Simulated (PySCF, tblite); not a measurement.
# C₅H₉B₂NS: geometry, infrared bands and NMR shifts

Wanted: the infrared bands and NMR shifts of C₅H₉B₂NS (`BNB(CC#C)SC=C`), by calculation.

Computed with tblite 0.8.0 and PySCF 2.14.0, with density-fitted response routines of our own, on a single molecule in the gas phase. Atoms count from 0, in the outputs and in this text.

### 1 Starting geometry

18 atoms, charge 0, multiplicity 1; geometry from: force field or distance geometry start.

Bonds of the start (Å): B0–N1 1.52, N1–B2 1.47, B2–C3 1.58, C3–C4 1.47, C4–C5 1.22, B2–S6 1.90, S6–C7 1.76, C7–C8 1.33, B0–H9 1.18, B0–H10 1.17, N1–H11 1.04, C3–H12 1.12, C3–H13 1.10, C5–H14 1.07, C7–H15 1.08, C8–H16 1.08, C8–H17 1.09.

### 2 Optimising the geometry with GFN2-xTB

What the job is given:

```
{"job": {"kind": "relax", "xc": "GFN2-xTB", "basis": "xTB"}, "charge": 0, "multiplicity": 1}
B      3.080900    -1.215700    -0.016900
N      1.749400    -1.326500     0.699200
B      0.634200    -0.589300     0.098300
C      0.694500     0.386100    -1.149300
C      0.477500     1.780400    -0.753500
C      0.296800     2.938800    -0.432600
S     -1.095400    -0.854600     0.834300
C     -2.323900    -0.059500    -0.145200
C     -3.585100    -0.492100    -0.164600
H      3.284800    -0.464300    -0.906200
H      4.024400    -1.580600     0.575500
H      1.468400    -2.316700     0.825600
H     -0.194000     0.137000    -1.789600
H      1.598400     0.289600    -1.765500
H      0.143300     3.954500    -0.136200
H     -2.034700     0.791500    -0.739300
H     -3.855800    -1.341000     0.449200
H     -4.372500    -0.031100    -0.759600
```

Started as:

```
$ OMP_NUM_THREADS=1 python probes_run.py task.json out
```

One launch serves the whole session: the jobs run in the order shown.

The program printed:

```text
step      E/eV     max force
  0    -648.93783    3.516
  1    -649.20627    3.640
  2    -649.42937    3.946
  3    -649.69871    1.199
  4    -649.79636    1.011
  5    -649.85274    0.826
  6    -649.89848    0.695
  7    -649.96252    0.593
  8    -650.00921    0.674
  9    -650.04061    0.437
 10    -650.06088    0.516
 11    -650.07582    0.409
 12    -650.09248    0.419
 13    -650.11204    0.336
 14    -650.12699    0.259
 15    -650.13771    0.254
 16    -650.14410    0.194
 17    -650.14842    0.149
 18    -650.15176    0.145
 19    -650.15458    0.132
 20    -650.15706    0.124
 21    -650.15953    0.125
 22    -650.16186    0.112
 23    -650.16395    0.129
 24    -650.16587    0.115
 25    -650.16758    0.090
 26    -650.16904    0.100
 27    -650.17015    0.077
 28    -650.17094    0.085
 29    -650.17164    0.089
 30    -650.17251    0.093
 31    -650.17358    0.106
 32    -650.17457    0.078
 33    -650.17520    0.049
 34    -650.17555    0.050
 35    -650.17588    0.050
 36    -650.17634    0.059
 37    -650.17685    0.047
 38    -650.17724    0.041
 39    -650.17749    0.037
 40    -650.17770    0.033
 41    -650.17794    0.036
 42    -650.17822    0.042
 43    -650.17847    0.039
 44    -650.17871    0.035
 45    -650.17901    0.046
 46    -650.17944    0.049
 47    -650.17990    0.050
 48    -650.18023    0.039
 49    -650.18042    0.032
 50    -650.18057    0.033
 51    -650.18073    0.037
 52    -650.18087    0.025
 53    -650.18095    0.020
 54    -650.18102    0.023
 55    -650.18111    0.023
 56    -650.18123    0.029
 57    -650.18136    0.027
 58    -650.18145    0.020
 59    -650.18151    0.018
 60    -650.18157    0.016
 61    -650.18164    0.019
 62    -650.18170    0.017
 63    -650.18175    0.014
 64    -650.18179    0.014
 65    -650.18182    0.016
 66    -650.18186    0.018
 67    -650.18191    0.016
 68    -650.18196    0.015
 69    -650.18201    0.014
 70    -650.18206    0.021
 71    -650.18213    0.027
 72    -650.18221    0.032
 73    -650.18229    0.036
 74    -650.18237    0.027
 75    -650.18241    0.013
 76    -650.18244    0.015
 77    -650.18247    0.016
 78    -650.18250    0.013
 79    -650.18252    0.012
 80    -650.18253    0.010
```

The steps of the relaxation: (not every step is listed)

```csv
step,energy from step 0 (eV),largest force (eV/Å)
0,0.0000,3.5163
1,-0.2684,3.6403
2,-0.4915,3.9464
3,-0.7609,1.1993
4,-0.8585,1.0110
5,-0.9149,0.8256
6,-0.9606,0.6949
7,-1.0247,0.5932
8,-1.0714,0.6737
14,-1.1892,0.2586
20,-1.2192,0.1241
26,-1.2312,0.1001
32,-1.2367,0.0782
38,-1.2394,0.0406
44,-1.2409,0.0350
50,-1.2427,0.0333
56,-1.2434,0.0290
62,-1.2439,0.0171
68,-1.2441,0.0152
74,-1.2445,0.0271
75,-1.2446,0.0128
76,-1.2446,0.0149
77,-1.2446,0.0158
78,-1.2447,0.0127
79,-1.2447,0.0120
80,-1.2447,0.0100
```

Close pairs (by a distance rule), those that changed most:

```csv
bond,before (Å),after (Å),change (Å)
B0–N1,1.516,1.406,-0.110
B2–S6,1.898,1.808,-0.091
N1–B2,1.466,1.422,-0.044
C3–H12,1.123,1.095,-0.028
N1–H11,1.037,1.013,-0.024
C5–H14,1.069,1.049,-0.021
C4–C5,1.216,1.197,-0.018
C3–C4,1.466,1.452,-0.014
```

The final coordinates are the input of the step that follows.

### 3 Vibrational analysis with GFN2-xTB

What the job is given:

```
{"job": {"kind": "ir", "xc": "GFN2-xTB", "basis": "xTB"}, "charge": 0, "multiplicity": 1}
B      3.067755    -1.166182     0.087068
N      1.706215    -1.280238     0.418179
B      0.548004    -0.648940    -0.112005
C      0.607779     0.392932    -1.320107
C      0.396355     1.748066    -0.844861
C      0.201796     2.850680    -0.420965
S     -1.007159    -1.137247     0.669235
C     -2.242360    -0.117690    -0.084009
C     -3.519475    -0.454373    -0.101964
H      3.405828    -0.469157    -0.788093
H      3.848971    -1.784717     0.701448
H      1.506993    -1.911023     1.185533
H     -0.151661     0.173788    -2.078423
H      1.579733     0.357216    -1.814232
H      0.044126     3.826868    -0.071933
H     -1.875525     0.815297    -0.480876
H     -3.865831    -1.383468     0.316321
H     -4.260303     0.194504    -0.536731
```

The program printed:

```text
mode    cm-1     km/mol
  1      39.3      0.17
  2      44.7      0.13
  3      79.8      0.24
  4      95.4      0.38
  5     118.9      6.60
  6     166.1      2.56
  7     238.7      1.33
  8     271.8      0.95
  9     276.1      0.15
 10     306.3      0.13
 11     334.1      0.85
 12     361.6      1.84
 13     410.3      0.44
 14     509.6     22.77
 15     578.3      4.05
 16     593.5     13.29
 17     637.7     17.72
 18     665.5     45.31
 19     715.0     16.17
 20     801.9     18.14
 21     833.5     53.46
 22     854.8    163.11
 23     862.0     12.60
 24     916.9      8.74
 25     975.5    150.16
 26     996.3     24.48
 27    1005.0     37.01
 28    1017.3     10.42
 29    1104.3     44.96
 30    1130.0      3.49
 31    1222.5     11.78
 32    1236.8     13.43
 33    1242.8     98.50
 34    1284.3     49.05
 35    1377.5     35.56
 36    1385.5    736.01
 37    1447.5     13.56
 38    1652.8     41.15
 39    2289.9     35.49
 40    2630.6    188.69
 41    2663.6    152.91
 42    2935.7     26.66
 43    2992.2     15.11
 44    3086.1      1.73
 45    3105.7      6.73
 46    3138.3     25.53
 47    3398.9      3.14
 48    3399.8      4.09
```

Which atoms move in the most intense modes:

```csv
cm⁻¹,km/mol,atoms
834,53.5,"H11 76 %, N1 11 %"
855,163.1,"H10 37 %, H9 33 %, B0 27 %"
976,150.2,"B2 41 %, C3 18 %, H13 10 %"
1243,98.5,"H10 18 %, H15 17 %, B2 16 %, B0 14 %"
1284,49.0,"H11 63 %, B2 18 %, B0 10 %"
1386,736.0,"N1 46 %, B0 18 %, H11 17 %"
2631,188.7,"H10 70 %, H9 25 %"
2664,152.9,"H9 67 %, H10 22 %, B0 11 %"
```

### 4 NMR shieldings: PBE0/pcSseg-1

Settings changed since step 3:

```diff
@@ -1,2 +1,2 @@
-{"job": {"kind": "ir", "xc": "GFN2-xTB", "basis": "xTB"}, "charge": 0, "multiplicity": 1}
+{"job": {"kind": "nmr", "xc": "PBE0", "basis": "pcSseg-1"}, "charge": 0, "multiplicity": 1}
 B      3.067755    -1.166182     0.087068
```

Method: GIAO PBE0/pcSseg-1 NMR shielding, non-relativistic, gas phase.

The program printed:

```text
coarse grid: 15872 points
cycle   1  E = -697.9106293122  dE =  1.115e+00  |g| = 4.810e-01  |ddm| = 3.982e+00
cycle   2  E = -697.9108021059  dE = -1.728e-04  |g| = 4.999e-01  |ddm| = 9.523e-01
cycle   3  E = -697.9675421834  dE = -5.674e-02  |g| = 1.153e-01  |ddm| = 4.336e-01
cycle   4  E = -697.9704200620  dE = -2.878e-03  |g| = 4.420e-02  |ddm| = 1.209e-01
cycle   5  E = -697.9708132928  dE = -3.932e-04  |g| = 2.031e-02  |ddm| = 4.299e-02
cycle   6  E = -697.9709056713  dE = -9.238e-05  |g| = 4.716e-03  |ddm| = 1.668e-02
cycle   7  E = -697.9709107118  dE = -5.040e-06  |g| = 1.850e-03  |ddm| = 5.259e-03
final grid: 149544 points
cycle   8  E = -698.0234927175  dE = -5.401e-05  |g| = 1.071e-02  |ddm| = 5.022e-02
cycle   9  E = -698.0234762458  dE =  1.647e-05  |g| = 1.364e-02  |ddm| = 2.117e-02
cycle  10  E = -698.0235204473  dE = -4.420e-05  |g| = 1.283e-03  |ddm| = 1.211e-02
cycle  11  E = -698.0235208173  dE = -3.700e-07  |g| = 3.494e-04  |ddm| = 1.147e-03
cycle  12  E = -698.0235208464  dE = -2.918e-08  |g| = 1.258e-04  |ddm| = 4.572e-04
cycle  13  E = -698.0235208506  dE = -4.165e-09  |g| = 3.519e-05  |ddm| = 1.476e-04
cycle  14  E = -698.0235208509  dE = -2.774e-10  |g| = 1.348e-05  |ddm| = 4.189e-05
converged SCF energy = -698.0235208509

GIAO shielding tensors (ppm)
atom      isotropic    diamagn.    paramagn.     s11        s22        s33       span
  0 B       55.326     193.539    -138.213     12.906     28.813    124.260    111.354
  1 N       91.003     320.905    -229.902    -55.929     97.766    231.172    287.100
  2 B       51.589     192.268    -140.679      9.770     42.631    102.366     92.596
  3 C      179.465     251.458     -71.993    163.500    176.213    198.682     35.182
  4 C      101.829     266.367    -164.538      3.537      8.734    293.216    289.679
  5 C      112.064     259.085    -147.021     35.868     42.218    258.105    222.237
  6 S      420.556    1060.747    -640.192    308.269    449.821    503.577    195.308
  7 C       47.896     262.230    -214.333    -62.950     57.856    148.783    211.732
  8 C       60.896     252.122    -191.225    -55.078     76.116    161.650    216.728
  9 H       26.174      30.112      -3.938     23.106     25.850     29.565      6.460
 10 H       26.438      28.098      -1.660     25.179     26.432     27.702      2.523
 11 H       24.791      30.942      -6.152     19.783     25.933     28.656      8.873
 12 H       29.537      29.398       0.139     26.299     27.403     34.909      8.610
 13 H       28.818      28.615       0.203     24.175     26.857     35.424     11.249
 14 H       30.421      35.218      -4.797     24.842     25.260     41.161     16.319
 15 H       24.230      34.216      -9.986     19.486     24.285     28.919      9.434
 16 H       25.881      30.556      -4.675     22.348     24.467     30.828      8.480
 17 H       25.782      29.006      -3.224     22.208     24.642     30.497      8.289
```

Run time: 35 s. Hardware: 1 thread of Arm Neoverse V2, shared host; peak memory 0.92 GiB.

Shifts follow as δ = σ(reference) − σ, with reference shieldings (ppm) from runs at the same level and on the same kind of geometry: 1H TMS 31.72, 13C TMS 186.9, 15N NH3 267.7, 11B BF3·OEt2 100.1, 33S CS2 504. The references are single molecules in the gas phase, so shifts against H2O, NH3, PH3, H3PO4 or CFCl3 are not on the usual liquid scales and can be off by tens of ppm. Atoms listed in one row are averaged.

```csv
atoms,environment,σ (ppm),δ (ppm),δ scaled to CDCl3
C7,alkene CH,47.9,139.0,129.4
C8,terminal =CH2 carbon,60.9,126.0,121.1
C4,alkyne carbon,101.8,85.1,81.1
C5,terminal alkyne carbon,112.1,74.9,71.2
C3,propargylic sp3 CH2 bonded to B,179.5,7.5,5.4
H15,hydrogen on an alkene CH,24.23,7.49,7.16
H11,hydrogen on a nitrogen bonded to 2 B,24.79,6.93,–
H17,hydrogen on a terminal =CH2 carbon,25.78,5.93,5.70
H16,hydrogen on a terminal =CH2 carbon,25.88,5.84,5.61
"H9, H10",hydrogen on a boron bonded to N,26.31,5.41,–
"H12, H13",hydrogen on a propargylic sp3 CH2 bonded to B,29.18,2.54,2.50
H14,hydrogen on a terminal alkyne carbon,30.42,1.30,1.33
B2,"boron bonded to C, N, S",51.6,48.5,–
B0,"boron bonded to N, 2 H",55.3,44.7,–
N1,"nitrogen bonded to 2 B, H",91.0,176.7,–
S6,"sulfur bonded to C, B",421,83,–
```

The scaled column applies a straight-line fit of computed shieldings to shifts measured in CDCl3, with any fitted terms for Cl, Br or S neighbours (root-mean-square error 0.16 ppm for H, 1.9 ppm for C).

The run also stored atomic charges by several schemes (e):

```csv
atoms,Mulliken,IAO,Hirshfeld,ESP fit
B0,0.14,0.04,0.14,0.30
N1,-0.50,-0.42,-0.21,-0.44
B2,0.57,0.18,0.17,0.31
C3,-0.32,-0.42,-0.12,-0.28
C4,0.10,-0.02,-0.03,0.11
C5,-0.42,-0.27,-0.13,-0.52
S6,-0.13,0.12,-0.01,-0.27
C7,-0.35,-0.24,-0.05,0.12
C8,-0.12,-0.32,-0.10,-0.55
```

Mayer bond orders: B0–N1 1.25, N1–B2 1.15, B2–C3 0.92, C3–C4 1.09, C4–C5 2.57, B2–S6 1.11, S6–C7 1.05, C7–C8 1.96.

### 5 Results

```
                                                              quantity                                         value
                             strongest single infrared mode (GFN2-xTB)                         1386 cm⁻¹, 736 km/mol
                                          zero-point energy (GFN2-xTB)                                 82.1 kcal/mol
                                13C shifts against TMS (PBE0/pcSseg-1)             139.0, 126.0, 85.1, 74.9, 7.5 ppm
1H shifts against TMS (PBE0/pcSseg-1, means over atoms taken as alike)  7.49, 6.93, 5.93, 5.84, 5.41, 2.54, 1.30 ppm
                           11B shifts against BF3·OEt2 (PBE0/pcSseg-1)                                48.5, 44.7 ppm
                                15N shifts against NH3 (PBE0/pcSseg-1)                                     176.7 ppm
                                33S shifts against CS2 (PBE0/pcSseg-1)                                        83 ppm
```

Relaxing lowered the energy by 1.245 eV in 80 steps; the close pair that moved most is B0–N1, from 1.516 to 1.406 Å. No mode is imaginary among the 48: a minimum at this level. The strongest single mode, at 1386 cm⁻¹, has its largest shares on N1, B0 and H11 (the list is cut at 3 atoms). GFN2-xTB is a fitted tight-binding method: band positions and strengths are rough. Its intensities can rank the bands wrongly. C7 (alkene CH) lies farthest downfield among carbon, at 139.0 ppm; as expected for a trigonal carbon in a double bond. H15 (hydrogen on an alkene CH) lies farthest downfield among hydrogen, at 7.49 ppm; olefinic region.
